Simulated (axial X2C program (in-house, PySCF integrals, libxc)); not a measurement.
**SbPd: from the state search to constants**

Aim: find the lowest determinant of SbPd, scan the bond at several levels and fit the constants, once spin-free and once with spin–orbit coupling.

The runs use an in-house X2C program for linear molecules on PySCF integrals; all-electron X2C, Sb dyall-cv3z, Pd dyall-cv3z.

All values are calculated.

## (1) Set-up

Contents of task.json:

```json
{"zs": [51, 46], "q": 0, "bas": ["dyall-cv3z", "dyall-cv3z"], "levels": ["PBE0", "HF", "M06"], "cc": true, "r0": 2.6, "thr": -1.0, "nmax": 90, "npts": 10, "nst": 2, "ntry": 6}
```

Keys: zs atomic numbers; q charge; bas basis sets; levels methods (HF also brings MP2); cc coupled cluster on or off; r0 starting distance in Å; thr threshold in hartree for freezing inner shells (an s shell follows its p shell); nmax most natural virtual spinors; npts points asked for on the curve; nst determinants followed; ntry starts of the search.

The run is started by

```sh
> python so2c.py task.json out
```

Spin-free means the one-electron spin-free X2C Hamiltonian; two-component (2c) means X2C with spin–orbit coupling and atomic mean-field two-electron Coulomb and Gaunt terms. Basis: Sb dyall-cv3z contracted to [11s12p8d4f1g], Pd dyall-cv3z contracted to [12s12p8d5f3g]; Gaussian nuclei, density fitting. Masses: Sb 120.904 u, Pd 105.903 u.

Notation: σ, π±, δ± give the projection m of an orbital's angular momentum (0, ±1, ±2), α and β its spin, Λ and M_S the sums; ω is the projection of a spinor's total angular momentum and Ω the sum. Logs are in hartree.

The results follow Hamiltonian by Hamiltonian and level by level.

## (2) Which state to follow

PBE0 moves the distance from 2.600 Å to 2.473 Å and compares determinants there.

Spin-free determinants:

```tsv
ΔE (eV)	state	open shells
0.00	M_S = 3/2, Λ = 0	beyond closed shells: σα, π+α, π-α
0.25	M_S = 1/2, Λ = 0	beyond closed shells: σβ, π+α, π-α
0.37	M_S = 1/2, Λ = 1	beyond closed shells: π+α
0.84	M_S = 1/2, Λ = 0	beyond closed shells: σα, π+β, π-α
0.84	M_S = 1/2, Λ = 2	beyond closed shells: σα, π+α, π+β
1.09	M_S = 3/2, Λ = 2	beyond closed shells: π+α, π-α, δ+α, δ+β, δ-α
1.13	M_S = 1/2, Λ = 2	beyond closed shells: π+α, π-α, δ+α, δ+β, δ-β
```

Two-component determinants:

```tsv
ΔE (eV)	state	open shells
0.00	Ω = 3/2	excess of +ω over −ω: ω = 3/2
0.19	Ω = 1/2	excess of +ω over −ω: ω = 1/2
0.25	Ω = 1/2	excess of +ω over −ω: 2 × ω = -1/2, ω = 3/2
0.83	Ω = 5/2	excess of +ω over −ω: 2 × ω = 1/2, ω = 3/2
0.94	Ω = 7/2	excess of +ω over −ω: ω = -1/2, ω = 3/2, ω = 5/2
0.98	Ω = 3/2	excess of +ω over −ω: ω = 1/2, ω = -3/2, ω = 5/2
1.17	Ω = 1/2	excess of +ω over −ω: ω = 1/2
```

## (3) PBE0, spin-free

State followed: M_S = 3/2, Λ = 0 (beyond closed shells: σα, π+α, π-α). The scan is laid around 2.473 Å, a first estimate of the minimum, and this SCF restarts from the orbitals of the search.

The SCF at the reference distance of 2.473 Å:

```text
spin-free X2C-1e  PBE0
basis functions 274  fitting functions 1322  grid points 5801
iter        total energy     max residual
   1     -11525.544059982     6.23e-06
   2     -11525.544059981     1.07e-05
converged
one-electron -16863.95001259  Coulomb 5153.29555230  exact exchange -78.03961787  xc functional -238.85149286  nuclear repulsion 502.00151105
```

Along the bond, energies from the lowest point:

```csv
R (Å),E (eV),μ (D),HOMO (eV),LUMO (eV),iterations
2.325,0.1129,1.71,-5.64,-3.49,15
2.399,0.0212,1.71,-5.68,-3.47,14
2.473,0.0000,1.70,-5.72,-3.44,2
2.560,0.0377,1.68,-5.77,-3.40,14
2.646,0.1200,1.65,-5.82,-3.37,14
2.757,0.2657,1.61,-5.88,-3.34,14
```

Dipoles are positive if Pd is the positive end.

Outer orbitals at the reference distance:

```tsv
symmetry	occupied	ε (eV)	atomic character
σα	yes	-14.96	71% Sb s, 11% Pd p, 9% Pd d
σβ	yes	-13.05	68% Sb s, 12% Pd d, 10% Pd p
σα	yes	-8.34	70% Pd d, 24% Sb p, 4% Sb s
π-α	yes	-8.08	83% Pd d, 15% Sb p
π+α	yes	-8.08	83% Pd d, 15% Sb p
π+β	yes	-7.40	93% Pd d, 5% Sb p
π-β	yes	-7.40	93% Pd d, 5% Sb p
δ-α	yes	-7.29	100% Pd d
δ+α	yes	-7.29	100% Pd d
σβ	yes	-7.27	63% Pd d, 25% Sb p, 7% Sb s
δ+β	yes	-6.90	100% Pd d
δ-β	yes	-6.90	100% Pd d
σα	yes	-6.20	49% Sb p, 29% Pd s, 20% Pd d
π-α	yes	-5.72	70% Sb p, 20% Pd d, 7% Pd p
π+α	yes	-5.72	70% Sb p, 20% Pd d, 7% Pd p
σβ	no	-3.44	41% Sb p, 34% Pd s, 24% Pd d
π-β	no	-2.48	76% Sb p, 13% Pd p, 9% Pd d
π+β	no	-2.48	76% Sb p, 13% Pd p, 9% Pd d
σα	no	-1.79	48% Pd s, 34% Pd p, 10% Sb p
```

PBE0 fields in the half plane through the axis: z from -2.4 to 4.8 Å across, distance from the axis 0.15 to 2.25 Å upwards; Sb lies at z = 0 and Pd at z = 2.473 Å; the ELF is damped to zero where the density is low.

log10 density (e/bohr³). Ten even steps from ' ' (-4.57 ) to '@' (1.83 ):
```
  ......::::::::::::::::::::::::::::::......      
....::::::------------------------::::::::....    
....::::------======--------------------::::....  
..::::----============================----::::..  
::::----======++++++==========++++++====----::....
::::--====++++******++++==++++******++++==--::::..
::----====++**######**++++++**######**++==----::..
::----====++**%%@@%%**++++++**##@@%%##**====--::..
```

ELF. Ten even steps from ' ' (0.00 ) to '@' (0.80 ):
```
      ::--++******++==::....                      
    ::==**%%%%@@%%##**==::..........              
  ..--**%%@@@@@@@@@@##++--::............          
  ::++##@@@@@@@@@@%%%%**==::::::::::......        
..--**%%@@@@##++==++****++--::--------::..        
..==##@@@@##----==----++++--==**####++--..        
::++##@@%%====%%@@%%----++--**@@%%@@%%==..        
::++##%%##--**++@@++**::++==##++@@==@@++..        
```

Re = 2.463 Å, ωe = 213.5 cm⁻¹, ωexe = 0.664 cm⁻¹, Be = 0.04922 cm⁻¹, De = 1.72 eV, μ = 1.70 D.

## (4) HF, spin-free

The SCF at the reference distance of 2.473 Å:

```text
spin-free X2C-1e  HF
basis functions 274  fitting functions 1322  grid points 5801
iter        total energy     max residual
   1     -11520.811420724     3.24e-01
   2     -11520.850402809     6.37e-03
   3     -11520.853866551     4.99e-03
   4     -11520.855237422     2.88e-03
   5     -11520.856023218     2.28e-03
   6     -11520.856540214     1.62e-03
   7     -11520.856743416     9.10e-04
   8     -11520.856825383     4.71e-04
   9     -11520.856850709     3.30e-04
  10     -11520.856861581     2.65e-04
  11     -11520.856867067     2.59e-04
  12     -11520.856871576     2.65e-04
  13     -11520.856875408     2.68e-04
  14     -11520.856877557     2.59e-04
  15     -11520.856877819     2.41e-04
  16     -11520.856877251     2.31e-04
  17     -11520.856876145     2.22e-04
  18     -11520.856871596     1.92e-04
  19     -11520.856864312     1.80e-04
  20     -11520.856853488     2.17e-04
  21     -11520.856845399     1.98e-04
  22     -11520.856834772     2.24e-04
  23     -11520.856826114     2.12e-04
  24     -11520.856824669     1.40e-04
  25     -11520.856809885     2.47e-04
  26     -11520.856792074     3.23e-04
  27     -11520.856804075     1.18e-04
  28     -11520.856803156     1.41e-04
  29     -11520.856807628     1.27e-04
  30     -11520.856810384     1.32e-04
  31     -11520.856803957     1.43e-04
  32     -11520.856795768     1.83e-04
  33     -11520.856787343     1.95e-04
  34     -11520.856798701     2.12e-04
  35     -11520.856803022     1.96e-04
  36     -11520.856805990     1.82e-04
  37     -11520.856800884     1.23e-04
  38     -11520.856801115     1.23e-04
  39     -11520.856801185     1.27e-04
  40     -11520.856804380     1.72e-04
  41     -11520.856804682     1.52e-04
  42     -11520.856810709     2.12e-04
  43     -11520.856809288     1.45e-04
  44     -11520.856804505     1.21e-04
  45     -11520.856803691     1.31e-04
  46     -11520.856803566     1.48e-04
  47     -11520.856802200     1.40e-04
  48     -11520.856802406     1.55e-04
  49     -11520.856802242     1.56e-04
  50     -11520.856801985     1.55e-04
  51     -11520.856801683     1.54e-04
  52     -11520.856802827     1.70e-04
  53     -11520.856803946     1.75e-04
  54     -11520.856804574     1.71e-04
  55     -11520.856803689     1.54e-04
  56     -11520.856802791     1.49e-04
  57     -11520.856801718     1.45e-04
  58     -11520.856802872     1.68e-04
  59     -11520.856802951     1.62e-04
  60     -11520.856801895     1.46e-04
  61     -11520.856801727     1.52e-04
  62     -11520.856801037     1.47e-04
  63     -11520.856800844     1.52e-04
  64     -11520.856803834     1.89e-04
  65     -11520.856805057     1.78e-04
  66     -11520.856804841     1.61e-04
  67     -11520.856804482     1.55e-04
  68     -11520.856803141     1.43e-04
  69     -11520.856802255     1.45e-04
  70     -11520.856800668     1.38e-04
  71     -11520.856801918     1.65e-04
  72     -11520.856802317     1.63e-04
  73     -11520.856802893     1.64e-04
  74     -11520.856801992     1.47e-04
  75     -11520.856803065     1.66e-04
  76     -11520.856803645     1.65e-04
  77     -11520.856803550     1.57e-04
  78     -11520.856802952     1.50e-04
  79     -11520.856803259     1.57e-04
  80     -11520.856803600     1.60e-04
NOT converged
one-electron -16864.66323217  Coulomb 5154.18815450  exact exchange -312.38323698  xc functional 0.00000000  nuclear repulsion 502.00151105
```

No constants are quoted: only 3 points converged.

## (5) M06, spin-free

The SCF at the reference distance of 2.473 Å:

```text
spin-free X2C-1e  M06
basis functions 274  fitting functions 1322  grid points 5801
iter        total energy     max residual
   1     -11526.386798517     1.76e-01
   2     -11526.397620885     3.12e-03
   3     -11526.397811598     3.74e-03
   4     -11526.397989718     1.60e-03
   5     -11526.398043301     1.37e-03
   6     -11526.398100013     4.01e-04
   7     -11526.398113360     1.84e-04
   8     -11526.398121381     1.32e-04
   9     -11526.398122899     3.37e-05
  10     -11526.398123102     1.48e-05
  11     -11526.398123119     5.97e-06
  12     -11526.398123121     1.67e-06
converged
one-electron -16863.43756894  Coulomb 5152.80718649  exact exchange -84.28953433  xc functional -233.47971739  nuclear repulsion 502.00151105
```

Re = 2.494 Å, ωe = 208.0 cm⁻¹, ωexe = 0.627 cm⁻¹, Be = 0.048 cm⁻¹, De = 1.80 eV, μ = 1.26 D.

## (6) Correlated methods, spin-free

Correlated methods: 15 electrons correlated (frozen shells, counted by type: Sb 4 s, 3 p, 2 d; Pd 4 s, 3 p, 1 d), 349 virtual spinors in MP2.

MP2: No constants are quoted: the scan has only 3 points.

## (7) A higher determinant, spin-free

State: M_S = 1/2, Λ = 0 (beyond closed shells: σβ, π+α, π-α).

Output at the reference distance:

```text
spin-free X2C-1e  PBE0
basis functions 274  fitting functions 1322  grid points 5801
iter        total energy     max residual
   1     -11525.534935200     8.77e-06
   2     -11525.534935193     1.91e-05
   3     -11525.534935206     3.95e-06
   4     -11525.534935207     2.73e-06
converged
one-electron -16863.50344037  Coulomb 5152.83774031  exact exchange -78.03334952  xc functional -238.83739667  nuclear repulsion 502.00151105
```

```csv
R (Å),E above the lowest PBE0 point (eV)
2.325,0.382
2.399,0.279
2.473,0.248
2.560,0.277
2.646,0.352
2.757,0.492
```

Re = 2.476 Å, ωe = 209.7 cm⁻¹, Be = 0.04871 cm⁻¹, μ = 1.91 D. ⟨S²⟩ = 1.76 against 0.75 for a pure state, so this determinant mixes spins. Te = 0.25 eV.

## (8) The spin-free curves together

Energy (eV) of the followed determinant, spin-free, from each level's lowest point:

```csv
R (Å),PBE0,HF,MP2,M06
2.325,0.113,0.281,0.061,0.166
2.399,0.021,0.113,0.000,0.045
2.473,0.000,n/a,n/a,0.000
2.560,0.038,n/a,n/a,0.015
2.646,0.120,n/a,n/a,0.081
2.757,0.266,0.000,0.318,0.211
```

## (9) PBE0, 2c

State followed: Ω = 3/2 (excess of +ω over −ω: ω = 3/2). The scan is laid around 2.473 Å, a first estimate of the minimum, and this SCF restarts from the orbitals of the search.

The SCF at the reference distance of 2.473 Å:

```text
two-component X2C + atomic mean field  PBE0
basis functions 274  fitting functions 1322  grid points 5801
iter        total energy     max residual
   1     -11520.732746032     1.52e-06
   2     -11520.732746032     5.99e-07
converged
one-electron -16850.35155774  Coulomb 5150.71859265  exact exchange -77.99240367  xc functional -238.71424387  nuclear repulsion 502.00151105  atomic mean-field constant -6.39464445
```

Along the bond, energies from the lowest point:

| R (Å) | E (eV) | μ (D) | HOMO (eV) | LUMO (eV) | iterations |
| --- | --- | --- | --- | --- | --- |
| 2.325 | 0.1116 | 1.65 | -5.44 | -3.49 | 16 |
| 2.399 | 0.0211 | 1.65 | -5.48 | -3.46 | 15 |
| 2.473 | 0.0000 | 1.65 | -5.52 | -3.43 | 2 |
| 2.560 | 0.0367 | 1.64 | -5.57 | -3.40 | 16 |
| 2.646 | 0.1173 | 1.62 | -5.61 | -3.37 | 16 |
| 2.757 | 0.2599 | 1.58 | -5.66 | -3.33 | 15 |

Dipoles are positive if Pd is the positive end.

Outer spinors at the reference distance:

| ω | occupied | ε (eV) | atomic character | λ mixture |
| --- | --- | --- | --- | --- |
| 3/2 | yes | -35.30 | 100% Sb d | 74% π, 26% δ |
| 1/2 | yes | -35.27 | 100% Sb d | 52% σ, 48% π |
| -1/2 | yes | -35.25 | 100% Sb d | 66% σ, 34% π |
| -3/2 | yes | -35.20 | 100% Sb d | 85% π, 15% δ |
| -5/2 | yes | -35.15 | 100% Sb d | 100% δ |
| 1/2 | yes | -14.94 | 71% Sb s, 11% Pd p, 9% Pd d | 100% σ |
| -1/2 | yes | -13.06 | 68% Sb s, 12% Pd d, 10% Pd p | 100% σ |
| 1/2 | yes | -8.35 | 71% Pd d, 23% Sb p, 4% Sb s | 97% σ, 3% π |
| -1/2 | yes | -8.19 | 82% Pd d, 16% Sb p | 99% π, 1% σ |
| 3/2 | yes | -7.98 | 85% Pd d, 13% Sb p | 97% π, 3% δ |
| -3/2 | yes | -7.56 | 98% Pd d | 70% δ, 30% π |
| 1/2 | yes | -7.46 | 89% Pd d, 9% Sb p | 96% π, 4% σ |
| -1/2 | yes | -7.33 | 60% Pd d, 28% Sb p, 7% Sb s | 96% σ, 4% π |
| -3/2 | yes | -7.18 | 95% Pd d, 4% Sb p | 70% π, 30% δ |
| 5/2 | yes | -7.09 | 100% Pd d | 100% δ |
| 3/2 | yes | -7.04 | 98% Pd d | 97% δ, 3% π |
| -5/2 | yes | -6.70 | 100% Pd d | 100% δ |
| 1/2 | yes | -6.18 | 47% Sb p, 28% Pd s, 22% Pd d | 98% σ, 2% π |
| -1/2 | yes | -5.87 | 65% Sb p, 25% Pd d, 6% Pd p | 96% π, 4% σ |
| 3/2 | yes | -5.52 | 70% Sb p, 19% Pd d, 7% Pd p | 100% π |
| -1/2 | no | -3.43 | 42% Sb p, 34% Pd s, 23% Pd d | 99% σ, 1% π |
| 1/2 | no | -2.65 | 75% Sb p, 12% Pd p, 9% Pd d | 98% π, 2% σ |
| -3/2 | no | -2.32 | 75% Sb p, 14% Pd p, 9% Pd d | 100% π |
| 1/2 | no | -1.77 | 47% Pd s, 34% Pd p, 11% Sb p | 99% σ, 1% π |

PBE0 fields in the half plane through the axis: z from -2.4 to 4.8 Å across, distance from the axis 0.15 to 2.25 Å upwards; Sb lies at z = 0 and Pd at z = 2.473 Å; the ELF is damped to zero where the density is low.

log10 density (e/bohr³). Ten even steps from ' ' (-4.57 ) to '@' (1.83 ):
```
  ......::::::::::::::::::::::::::::::......      
....::::::------------------------::::::::....    
....::::------======--------------------::::....  
..::::----============================----::::..  
::::----======++++++==========++++++====----::....
::::--====++++******++++==++++******++++==--::::..
::----====++**######**++++++**######**++==----::..
::----====++**%%@@%%**++++++**##@@%%##**====--::..
```

ELF. Ten even steps from '0' (0.00 ) to '9' (0.80 ):
```
0002356665421100000000000
0024688887642111110000000
0136899999753211111100000
0257999998864222221110000
1368997545665323333210000
1479973343355346775310000
2579844898335369898410000
2579736596625475949510000
```

Re = 2.463 Å, ωe = 211.5 cm⁻¹, ωexe = 0.672 cm⁻¹, Be = 0.04921 cm⁻¹, De = 1.69 eV, μ = 1.65 D.

## (10) HF, 2c

Output at 2.473 Å:

```text
two-component X2C + atomic mean field  HF
basis functions 274  fitting functions 1322  grid points 5801
iter        total energy     max residual
   1     -11515.995713169     3.23e-01
   2     -11516.034791578     6.50e-03
   3     -11516.038305876     5.12e-03
   4     -11516.039715517     2.88e-03
   5     -11516.040540201     2.37e-03
   6     -11516.041100556     1.70e-03
   7     -11516.041337455     9.57e-04
   8     -11516.041445448     5.10e-04
   9     -11516.041486426     4.58e-04
  10     -11516.041511140     4.08e-04
  11     -11516.041527334     3.66e-04
  12     -11516.041542741     3.21e-04
  13     -11516.041554533     2.83e-04
  14     -11516.041565887     2.43e-04
  15     -11516.041575003     2.07e-04
  16     -11516.041582606     1.74e-04
  17     -11516.041589382     1.84e-04
  18     -11516.041594326     1.96e-04
  19     -11516.041599216     2.08e-04
  20     -11516.041601311     1.95e-04
  21     -11516.041601449     1.80e-04
  22     -11516.041601053     1.72e-04
  23     -11516.041600763     1.71e-04
  24     -11516.041600430     1.71e-04
  25     -11516.041600902     1.80e-04
  26     -11516.041601014     1.78e-04
  27     -11516.041598824     1.55e-04
  28     -11516.041594312     1.31e-04
  29     -11516.041590875     1.26e-04
  30     -11516.041581756     1.47e-04
  31     -11516.041577591     1.11e-04
  32     -11516.041566828     1.76e-04
  33     -11516.041563752     1.16e-04
  34     -11516.041559982     1.05e-04
  35     -11516.041534272     3.84e-04
  36     -11516.041518748     3.95e-04
  37     -11516.041524105     1.94e-04
  38     -11516.041526053     1.34e-04
  39     -11516.041531425     1.04e-04
  40     -11516.041536866     1.11e-04
  41     -11516.041538610     9.15e-05
  42     -11516.041541019     9.03e-05
  43     -11516.041545970     1.45e-04
  44     -11516.041552787     1.99e-04
  45     -11516.041554986     1.43e-04
  46     -11516.041552806     9.33e-05
  47     -11516.041549769     1.01e-04
  48     -11516.041551007     9.51e-05
  49     -11516.041549598     9.35e-05
  50     -11516.041545557     1.09e-04
  51     -11516.041541718     1.16e-04
  52     -11516.041540198     9.45e-05
  53     -11516.041541539     1.11e-04
  54     -11516.041538592     9.77e-05
  55     -11516.041544958     1.75e-04
  56     -11516.041550581     1.88e-04
  57     -11516.041552595     1.49e-04
  58     -11516.041549081     9.30e-05
  59     -11516.041553387     1.58e-04
  60     -11516.041547170     1.20e-04
  61     -11516.041544287     1.11e-04
  62     -11516.041544034     8.91e-05
  63     -11516.041544771     1.09e-04
  64     -11516.041550849     1.88e-04
  65     -11516.041542283     1.43e-04
  66     -11516.041544755     1.15e-04
  67     -11516.041541229     9.37e-05
  68     -11516.041541139     9.95e-05
  69     -11516.041540925     1.07e-04
  70     -11516.041545691     1.75e-04
  71     -11516.041547487     1.51e-04
  72     -11516.041548128     1.34e-04
  73     -11516.041546630     1.03e-04
  74     -11516.041547435     1.24e-04
  75     -11516.041546838     1.11e-04
  76     -11516.041546865     1.15e-04
  77     -11516.041544791     9.52e-05
  78     -11516.041546145     1.29e-04
  79     -11516.041546468     1.27e-04
  80     -11516.041547614     1.39e-04
NOT converged
one-electron -16851.05556734  Coulomb 5151.60288865  exact exchange -312.19573553  xc functional 0.00000000  nuclear repulsion 502.00151105  atomic mean-field constant -6.39464445
```

No constants are quoted: only 3 points converged.

## (11) M06, 2c

Output at 2.473 Å:

```text
two-component X2C + atomic mean field  M06
basis functions 274  fitting functions 1322  grid points 5801
iter        total energy     max residual
   1     -11521.574758240     1.75e-01
   2     -11521.585879295     3.14e-03
   3     -11521.586170078     3.60e-03
   4     -11521.586348684     2.73e-03
   5     -11521.586604116     1.14e-03
   6     -11521.586718314     6.14e-04
   7     -11521.586823133     5.94e-04
   8     -11521.587001801     5.72e-04
   9     -11521.587125778     4.91e-04
  10     -11521.587326746     3.24e-04
  11     -11521.587417924     1.84e-04
  12     -11521.587459953     5.65e-05
  13     -11521.587466488     6.00e-05
  14     -11521.587466670     7.92e-05
  15     -11521.587467052     4.06e-05
  16     -11521.587467160     4.31e-06
  17     -11521.587467161     4.46e-06
converged
one-electron -16849.80218552  Coulomb 5150.18189743  exact exchange -84.23268499  xc functional -233.34136068  nuclear repulsion 502.00151105  atomic mean-field constant -6.39464445
```

Re = 2.477 Å, ωe = 204.6 cm⁻¹, Be = 0.04868 cm⁻¹, De = 1.71 eV, μ = 0.87 D.

## (12) MP2, 2c

Correlated methods: 15 electrons correlated (frozen shells, counted by type: Sb 4 s, 3 p, 2 d; Pd 4 s, 3 p, 1 d), 349 virtual spinors in MP2.

MP2: No constants are quoted: the scan has only 3 points.

## (13) A higher determinant, 2c

State: Ω = 1/2 (excess of +ω over −ω: ω = 1/2).

Output at the reference distance:

```text
two-component X2C + atomic mean field  PBE0
basis functions 274  fitting functions 1322  grid points 5801
iter        total energy     max residual
   1     -11520.725598370     5.65e-06
   2     -11520.725598373     9.01e-06
   3     -11520.725598376     3.49e-06
   4     -11520.725598378     1.99e-06
   5     -11520.725598380     7.50e-07
converged
one-electron -16849.64416279  Coulomb 5149.94811433  exact exchange -77.96644136  xc functional -238.66997516  nuclear repulsion 502.00151105  atomic mean-field constant -6.39464445
```

```csv
R (Å),E above the lowest PBE0 point (eV)
2.325,0.174
2.399,0.150
2.473,0.194
2.560,0.298
2.646,0.429
2.757,0.619
```

Re = 2.382 Å, ωe = 257.0 cm⁻¹, Be = 0.05262 cm⁻¹, μ = 0.64 D. Te = 0.15 eV.

## (14) The 2c curves together

Energy (eV) of the followed determinant, 2c, from each level's lowest point:

```
R (Å)   PBE0     HF    MP2    M06
2.325  0.112  0.289  0.062  0.130
2.399  0.021  0.121  0.000  0.030
2.473  0.000    n/a    n/a  0.000
2.560  0.037    n/a    n/a  0.026
2.646  0.117    n/a    n/a  0.096
2.757  0.260  0.000  0.312  0.227
```

Time for the job: 4.7 min (1 thread of Arm Neoverse V1, shared host).

## (15) What came out

Lowest determinant that the search found at its distance, spin-free: M_S = 3/2, Λ = 0 (beyond closed shells: σα, π+α, π-α).

Lowest determinant that the search found at its distance, 2c: Ω = 3/2 (excess of +ω over −ω: ω = 3/2).

| Hamiltonian | level | Re (Å) | ωe (cm⁻¹) | De (eV) | μ (D) |
| --- | --- | --- | --- | --- | --- |
| spin-free | PBE0 | 2.463 | 213.5 | 1.72 | 1.70 |
| spin-free | M06 | 2.494 | 208.0 | 1.80 | 1.26 |
| 2c | PBE0 | 2.463 | 211.5 | 1.69 | 1.65 |
| 2c | M06 | 2.477 | 204.6 | 1.71 | 0.87 |

Dipoles are positive if Pd is the positive end. No constants: spin-free HF (only 3 points converged); spin-free MP2 (the scan has only 3 points); 2c HF (only 3 points converged); 2c MP2 (the scan has only 3 points).

Time per point (s) on 1 thread of Arm Neoverse V1, shared host (2c runs); the times are rough: PBE0 2, M06 3.5.

In words: At PBE0, going from spin-free to two-component changes Re by 0 mÅ, ωe by -0.9 %, which is small (part of it comes from the scalar share of the two-electron terms). It costs about 1.8 times the time. De moves by -0.04 eV; both De rest on single-determinant atoms, which can miss part of an open shell's spin–orbit lowering.

De refers to Sb + Pd, each in the lowest determinant found, which need not be this curve's own limit. The state is a single determinant with fixed occupations, the lowest that a limited PBE0 search found. De is counted from the lowest determinant-based energies of the atoms at the same level, without counterpoise correction. Density functionals use the spin component along the axis (collinear). The meta-GGAs lack a current-density term, which matters for open shells with orbital currents, atoms included. With several unpaired electrons one determinant need not be a pure state.

Time and hardware: 11 timed runs behind this (inputs of 2 atoms; 4 unconverged or failed) lasted 6.8 to 90 s of wall time each (median 21 s), on one thread of Arm Neoverse V1. The machines were shared with other jobs, which can slow a run.
